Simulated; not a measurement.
# BSe: a trial structure relaxed, part 3 of 3

Where does this trial cell of BSe go when cell and atoms are let free?

DFT PBE, scalar-relativistic, plane waves, PAW.

### 5 Relaxation repeated from the relaxed cell

The input, input.yaml:

```yaml
crystal:
  lattice:
    - [4.2140097935, 0.0, 0.0]
    - [-2.1070048967, 3.649439533, 0.0]
    - [0.0, 0.0, 3.8823306717]
  atoms:
    - { symbol: B, position: [0.0, 0.0, 0.5] }
    - { symbol: Se, position: [0.0, 0.0, 0.0] }
basis:
  ecutwfc: 420
kpoints:
  mp_grid: { grid: [18, 18, 14] }
hamiltonian:
  xc: pbe
scf:
  occupations: { method: gaussian, width: 0.1 }
output:
  forces: true
  stress: true
  eigenvalues: true
  write_density: true
  write_potential: true
  elf: true
  volumetric_format: npy
relax:
  adjacent_minimum: "off"
  f_tol: 0.01
  max_steps: 80
  cell: { stress_tol: 0.05 }
```

Launch:

```console
$ dft run input.yaml --threads 1 --pin off --max-ram 2560MiB --backend cpu --events-out ev --progress --plain --runs-dir out
```

What it wrote, cut to the lines that bear on the results:

```text
Warning: RAYON_NUM_THREADS=1 ignored (pool sized by the plan → 1); use --threads N
[...]
Pseudopotentials: kind: paw
Pseudopotential: B, paw, valence charge 3, recommended cutoff 420 eV (normal), B.paw
Pseudopotential: Se, paw, valence charge 16, recommended cutoff 420 eV (normal), Se.paw
Functional definition: PBE
[...]
Crystal: 2 atoms, lattice volume = 59.705 Å³
[...]
--- Relaxed structure (1 steps of the walk, 1 accepted, 1 SCFs on fresh bases) ---
  F+E_penalty+E_count = -5622.08700357 eV   max|allowed force component| = 6.163e-33 eV/Å   (the final SCF, on the basis selected at the relaxed cell)
  cell:  # Å, volume = 59.7055 Å³
    - [4.214009793518811, -2.8867554626572657e-11, 0.0]
    - [-2.107004896734406, 3.6494395329981417, 0.0]
    - [0.0, 0.0, 3.8823306717]
  atoms:
    - { symbol: B, position: [0.0, 0.0, 0.5] }
    - { symbol: Se, position: [0.0, 0.0, 0.0] }
```

Run time: 24 s. Hardware: 1 thread of Arm Neoverse V2, shared host; peak memory 0.51 GiB.

Relaxation path:

```csv
step,energy from step 1 (eV/cell),largest force component (eV/Å),pressure (GPa),volume (Å³)
1,0.0000,0.0000,0.04,59.71
2,0.0000,0.0000,0.04,59.71
```

Step 1 is the start. Step 2 repeats the geometry before it on a plane-wave basis chosen anew for that cell, so its energy need not be comparable with the rows above.

|  | before | after | change |
| --- | --- | --- | --- |
| a (Å) | 4.214 | 4.214 | 0.0 % |
| b (Å) | 4.214 | 4.214 | 0.0 % |
| c (Å) | 3.882 | 3.882 | 0.0 % |
| volume (Å³/atom) | 29.85 | 29.85 | 0.0 % |
| shortest distance (Å) | 1.941 | 1.941 | 0.0 % |
| space group (0.01 Å) | P6/mmm | P6/mmm | same |

Forces and stress were held to the start's 24 operations: a distortion of lower symmetry was not tested.

Density in a lattice plane of the grid's cell (edges 4.21 and 3.88 Å, at 0.000 of the third edge), which holds B and Se.

Values in e/Å³, 12 rows by 12 columns:
```
18.82  7.36  1.29  0.39  0.13  0.04  0.02  0.04  0.13  0.39  1.29  7.36
 2.73  1.57  0.64  0.27  0.09  0.03  0.02  0.03  0.09  0.27  0.64  1.57
 0.89  0.72  0.41  0.18  0.07  0.03  0.02  0.03  0.07  0.18  0.41  0.72
 0.83  0.67  0.37  0.16  0.06  0.02  0.01  0.02  0.06  0.16  0.37  0.67
 0.63  0.63  0.39  0.16  0.06  0.02  0.01  0.02  0.06  0.16  0.39  0.63
 0.26  0.50  0.41  0.17  0.06  0.02  0.01  0.02  0.06  0.17  0.41  0.50
 0.63  0.63  0.39  0.16  0.06  0.02  0.01  0.02  0.06  0.16  0.39  0.63
 0.83  0.67  0.37  0.16  0.06  0.02  0.01  0.02  0.06  0.16  0.37  0.67
 0.89  0.72  0.41  0.18  0.07  0.03  0.02  0.03  0.07  0.18  0.41  0.72
 2.73  1.57  0.64  0.27  0.09  0.03  0.02  0.03  0.09  0.27  0.64  1.57
18.82  7.36  1.29  0.39  0.13  0.04  0.02  0.04  0.13  0.39  1.29  7.36
45.34 15.91  1.99  0.45  0.14  0.05  0.03  0.05  0.14  0.45  1.99 15.91
```
Columns run along the first of these edges and rows up along the second, over one cell in 12 and 12 even steps from the bottom left corner. Atoms in the plane (fractional): B at (0.00, 0.50), Se at (0.00, 0.00).

ELF in the same plane.

Ten even steps from '0' (0.01) to '9' (0.83):
```
125899998520002589999852
457899987410001478999875
778888875310001357888887
888877654200000245677888
998876543100000134567889
999887643100000134678899
567888753100000135788876
013688764200000246788631
001578864200000246887510
013688764200000246788631
567888753100000135788876
999887643100000134678899
998876543100000134567889
888877654200000245677888
778888875310001357888887
457899987410001478999875
125899998520002589999852
114799998520002589999741
```
Columns run along the first of these edges and rows up along the second, over one cell in 24 and 18 even steps from the bottom left corner. Atoms in the plane (fractional): B at (0.00, 0.50), Se at (0.00, 0.00).

Both are smooth fields of the valence electrons: close to the nuclei they are not physical.

Outside the cores ELF peaks at 0.84 beside Se, off the lines to its neighbours, 0.9 Å from Se; 0.79 on the B–Se line, 0.8 Å from B.

### 6 Changed: xc revpbe, chi_scale 0.3, ecutwfc left out

The input, input.yaml:

```yaml
crystal:
  lattice:
    - [4.2140097935, 0.0, 0.0]
    - [-2.1070048967, 3.649439533, 0.0]
    - [0.0, 0.0, 3.8823306717]
  atoms:
    - { symbol: B, position: [0.0, 0.0, 0.5] }
    - { symbol: Se, position: [0.0, 0.0, 0.0] }
kpoints:
  mp_grid: { grid: [18, 18, 14] }
hamiltonian:
  xc: revpbe
scf:
  occupations: { method: gaussian, width: 0.1 }
  initial_density: { chi_scale: 0.3 }
output:
  forces: true
  eigenvalues: true
  stress: true
```

Launch:

```console
$ dft run input.yaml --threads 1 --pin off --max-ram 2560MiB --backend cpu --events-out ev --progress --plain --runs-dir out
```

What it wrote, cut to the lines that bear on the results:

```text
Warning: RAYON_NUM_THREADS=1 ignored (pool sized by the plan → 1); use --threads N
[...]
[... 3 set-up lines as earlier in the session ...]
Functional definition: revPBE
[...]
Crystal: 2 atoms, lattice volume = 59.705 Å³
[...]
  atom   2  Se    -0.00000000     0.00000000     0.00000000
[...]
--- Stress (GPa, compression-positive) ---
        0.791176      -0.000000       0.000000
       -0.000000       0.791176       0.000000
        0.000000       0.000000       1.398554
  P = ⅓ Tr σ = 0.9936 GPa (9.936 kbar)
--- Band table (eV; the first three rows and the last of 296) ---
  k-point 0: bands = ["-45.6723", "-45.5919", "-45.5919", "-45.4510", "-45.4510", "-11.8579", "-3.8559", "-0.0791", "-0.0791", "0.5335", "6.3660", "7.1703", "7.1703", "10.8291"]
[...]
```

It took 11 s on 1 thread of Arm Neoverse V2, shared host; peak memory 0.46 GiB.

```csv
run,ending,energy change,pressure (GPa),gap (eV),force (eV/Å),cycles,time
step 5,converged,-,0.0,0.00,0.00,-,24 s
variant,converged,not comparable,1.0,0.00,0.00,7,11 s
```

Total energies don't compare across a change of functional; the pressure goes from 0.0 to 1.0 GPa. At this fixed cell a higher pressure means that this functional prefers a larger volume than the reference.

### 7 Summary of results

The summary covers parts 1 to 3. Changes of volume or cell count from the first structure of part 1.

```
                              quantity                                                                       value
symmetry at the end (tolerance 0.05 Å)                                                space group P6/mmm (No. 191)
                     conventional cell  a = 4.214 Å, b = 4.214 Å, c = 3.882 Å, α = 90.00°, β = 90.00°, γ = 120.00°
                                volume                                                               29.85 Å³/atom
              energy over the elements                                                               +1.45 eV/atom
                       gap on the mesh                                                                none (metal)
```

In words: The space group P6/mmm (No. 191) is kept, and the volume per atom grows by 69.9 % from the first guess. The formation energy is positive, so the separate elements lie lower. No finished test with a distortion of lower symmetry is shown, so the end may be a saddle point. The final runs have no spin polarisation, so no magnetic state was tried and one may lie lower.
